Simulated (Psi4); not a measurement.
# UB3LYP/6-31G(d) (spherical functions) run of GeH3O (SMILES [O][GeH3])

Aim: the vertical doublet–quartet gap of GeH3O at UB3LYP/6-31G* (spherical functions), from 2 runs. 

The results are computed with Psi4 1.11.

5 further runs of the same task are left out: 2 that didn't finish, 3 set aside as unsound or not needed.

## 1. The system as given

GeH3O has 5 atoms, charge 0, and is taken as a doublet. SMILES: `[O][GeH3]`. The coordinates come from a PBE0-D4/def2-TZVP relaxation.

Bond lengths: O1–Ge2 1.795 Å, Ge2–H3 1.536 Å, Ge2–H4 1.536 Å, Ge2–H5 1.537 Å. Angles: O1–Ge2–H3 109.7°, O1–Ge2–H4 109.7°, O1–Ge2–H5 102.4°, H3–Ge2–H4 111.5°, H3–Ge2–H5 111.6°, H4–Ge2–H5 111.6°.

## 2. Energy and forces at UB3LYP/6-31G(d) (spherical functions)

job.dat

```
memory 2200 MB

molecule {
  0 2
  O     -1.443900     0.418600     0.777300
  Ge     0.072300    -0.056300    -0.056900
  H     -0.162200    -0.091200    -1.574700
  H      0.548000    -1.418100     0.471500
  H      1.035700     1.073400     0.341400
  symmetry c1
}

set reference uks
set puream true
set e_convergence 1e-09
set d_convergence 1e-08
set scf_type pk
set dft_radial_points 99
set dft_spherical_points 590
set maxiter 100

E, wfn = gradient("b3lyp/6-31G*", return_wfn=True)
oeprop(wfn, "DIPOLE", "WIBERG_LOWDIN_INDICES", "QUADRUPOLE")
```

Launch:

```console
$ psi4 job.dat job.out -n 1
```

job.out:

```text
[...]
  Running in c1 symmetry.
[...]
  Nuclear repulsion =  113.909881399441815
[...]
  Multiplicity = 2
[...]
  Nalpha       = 22
  Nbeta        = 21
[...]
    Number of basis functions: 52
[...]
   @UKS iter   1: -2152.29580074970727   -2.13261e+00   5.17588e-02 DIIS/ADIIS
[...]
   @UKS iter  18: -2153.70364276271994   -9.54969e-11   7.84548e-09 DIIS
[...]
   @S^2 Observed:                7.535842949E-01
[...]
    Orbital Energies [Eh]
    ---------------------
    Alpha Occupied:
       1A   -398.754888     2A    -49.832525     3A    -44.356416
       4A    -44.355800     5A    -44.355590     6A    -19.190640
       7A     -6.264423     8A     -4.436354     9A     -4.434491
      10A     -4.433613    11A     -1.244227    12A     -1.239501
      13A     -1.237983    14A     -1.236065    15A     -1.235789
      16A     -0.958154    17A     -0.563737    18A     -0.415853
      19A     -0.381052    20A     -0.374058    21A     -0.345500
      22A     -0.306542
    Alpha Virtual:
      23A     -0.002193    24A      0.056617    25A      0.070770
[...]
  @UKS Final Energy: -2153.70364276271994
   => Energetics <=
    Nuclear Repulsion Energy =            113.9098813994418151
    One-Electron Energy =               -3225.5854619022361476
    Two-Electron Energy =                1029.3642971209108055
    DFT Exchange-Correlation Energy =     -71.3923593808365240
    Empirical Dispersion Energy =           0.0000000000000000
    VV10 Nonlocal Energy =                  0.0000000000000000
    Total Energy =                      -2153.7036427627199373
[...]
  -Total Gradient:
     Atom            X                  Y                   Z
    ------   -----------------  -----------------  -----------------
       1        0.006833467512    -0.002652982190    -0.004092147364
       2       -0.001886836774     0.001950883520     0.001908886280
       3       -0.000328656718     0.000018422759     0.003923967983
       4       -0.002035107879     0.003210062475    -0.001001785324
       5       -0.002580346851    -0.002526290262    -0.000739733848
[...]
 Multipole Moments:
 ------------------------------------------------------------------------------------
     Multipole            Electronic (a.u.)      Nuclear  (a.u.)        Total (a.u.)
 ------------------------------------------------------------------------------------
 L = 1.  Multiply by 2.5417464519 to convert [e a0] to [Debye]
 Dipole X            :          1.2049557           -0.5033161            0.7016396
 Dipole Y            :         -0.4789809            0.2688943           -0.2100866
 Dipole Z            :         -0.7289973            0.3491948           -0.3798024
 Magnitude           :                                                    0.8250360
 L = 2.  Multiply by 1.3450342976 to convert [e a0^2] to [Debye ang]
 Quadrupole XX       :        -79.2857394           60.0876558          -19.1980836
 Quadrupole XY       :         16.6478617          -15.7665169            0.8813448
[...]
```

It took 14 s on 1 thread of Intel Xeon 6975P-C (Granite Rapids), shared host; peak memory 0.6 GiB.

## 3. The quartet

geh3o.xyz

```xyz
5
GeH3O
O     -1.443900     0.418600     0.777300
Ge     0.072300    -0.056300    -0.056900
H     -0.162200    -0.091200    -1.574700
H      0.548000    -1.418100     0.471500
H      1.035700     1.073400     0.341400
```

run_ase.py

```python
import numpy as np
from ase.calculators.psi4 import Psi4
from ase.io import read

mol = read('geh3o.xyz')
calc = Psi4(atoms=mol, method='b3lyp', basis='6-31G*', memory='2200MB', num_threads=1, charge=0, multiplicity=4, label='psi4-calc', reference='uks')
calc.psi4.set_options({'puream': True, 'e_convergence': 1e-09, 'd_convergence': 1e-08, 'scf_type': 'pk', 'dft_radial_points': 99, 'dft_spherical_points': 590, 'maxiter': 100})
mol.calc = calc

forces = mol.get_forces()
print(f'energy: {mol.get_potential_energy():.6f} eV')
print('forces / eV A^-1')
print(np.round(forces, 5))
```

Launch:

```console
$ python run_ase.py
```

psi4-calc.dat:

```text
[...]
  Running in c1 symmetry.
[...]
  Nuclear repulsion =  113.909881399441815
[...]
  Multiplicity = 4
[...]
  Nalpha       = 23
  Nbeta        = 20
[...]
    Number of basis functions: 52
[...]
   @UKS iter   1: -2151.92379794881344   -1.76060e+00   5.28313e-02 DIIS/ADIIS
[...]
   @UKS iter  17: -2153.47752735045606    0.00000e+00   2.37472e-09 DIIS
[...]
   @S^2 Observed:                3.760096639E+00
[...]
    Orbital Energies [Eh]
    ---------------------
    Alpha Occupied:
       1A   -398.753793     2A    -49.832818     3A    -44.356554
       4A    -44.355977     5A    -44.355852     6A    -19.329436
       7A     -6.265149     8A     -4.436975     9A     -4.434952
      10A     -4.434728    11A     -1.249833    12A     -1.240555
      13A     -1.239660    14A     -1.237293    15A     -1.236618
      16A     -1.084457    17A     -0.599682    18A     -0.504712
      19A     -0.504522    20A     -0.465976    21A     -0.380209
      22A     -0.378935    23A     -0.080939
    Alpha Virtual:
      24A      0.040771    25A      0.052480    26A      0.053847
[...]
  @UKS Final Energy: -2153.47752735045606
   => Energetics <=
    Nuclear Repulsion Energy =            113.9098813994418151
    One-Electron Energy =               -3224.4434303921484570
    Two-Electron Energy =                1028.3589977597257530
    DFT Exchange-Correlation Energy =     -71.3029761174752963
    Empirical Dispersion Energy =           0.0000000000000000
    VV10 Nonlocal Energy =                  0.0000000000000000
    Total Energy =                      -2153.4775273504560573
[...]
 Multipole Moments:
 ------------------------------------------------------------------------------------
     Multipole            Electronic (a.u.)      Nuclear  (a.u.)        Total (a.u.)
 ------------------------------------------------------------------------------------
 L = 1.  Multiply by 2.5417464519 to convert [e a0] to [Debye]
 Dipole X            :          0.3785169           -0.5033161           -0.1247992
 Dipole Y            :         -0.1591617            0.2688943            0.1097326
 Dipole Z            :         -0.2347166            0.3491948            0.1144782
 Magnitude           :                                                    0.2017953
[...]
  -Total Gradient:
     Atom            X                  Y                   Z
    ------   -----------------  -----------------  -----------------
       1        0.084054261896    -0.031951960477    -0.049893487958
       2       -0.074844098205     0.033111664998     0.047442577930
       3       -0.002803733698    -0.000105388754     0.005960699768
       4       -0.005078792826     0.004146421812    -0.000599136445
       5       -0.001325267847    -0.005200532215    -0.002911341562
[...]
```

On the terminal:

```text
energy: -58599.108292 eV
forces / eV A^-1
[[-4.32224  1.64304  2.56563]
 [ 3.84864 -1.70267 -2.4396 ]
 [ 0.14417  0.00542 -0.30651]
 [ 0.26116 -0.21322  0.03081]
 [ 0.06815  0.26742  0.14971]]
```

It took 15 s on 1 thread of Intel Xeon 6975P-C (Granite Rapids), shared host; peak memory 0.64 GiB.

## 4. Outcome

Level: UB3LYP/6-31G* (spherical functions).

| quantity | value |
| --- | --- |
| doublet: total energy | -2153.70364 Eh |
| doublet: dipole moment | 2.10 D |
| doublet: HOMO energy (highest over α and β) | -7.77 eV |
| doublet: LUMO energy (lowest over α and β) | -4.28 eV |
| doublet: ⟨S²⟩ | 0.754 |
| doublet: largest force on an atom | 0.432 eV/Å |
| quartet: total energy | -2153.47753 Eh |
| quartet: dipole moment | 0.51 D |
| quartet: HOMO energy (highest over α and β) | -2.20 eV |
| quartet: ⟨S²⟩ | 3.760 |
| quartet: largest force on an atom | 5.288 eV/Å |
| vertical energy of the quartet above the doublet | 6.153 eV |

**Reading.** At this shape the quartet lies 6.15 eV (142 kcal/mol) above the doublet. The largest force (doublet) is 0.43 eV/Å: the shape isn't a stationary point for this species at this level.
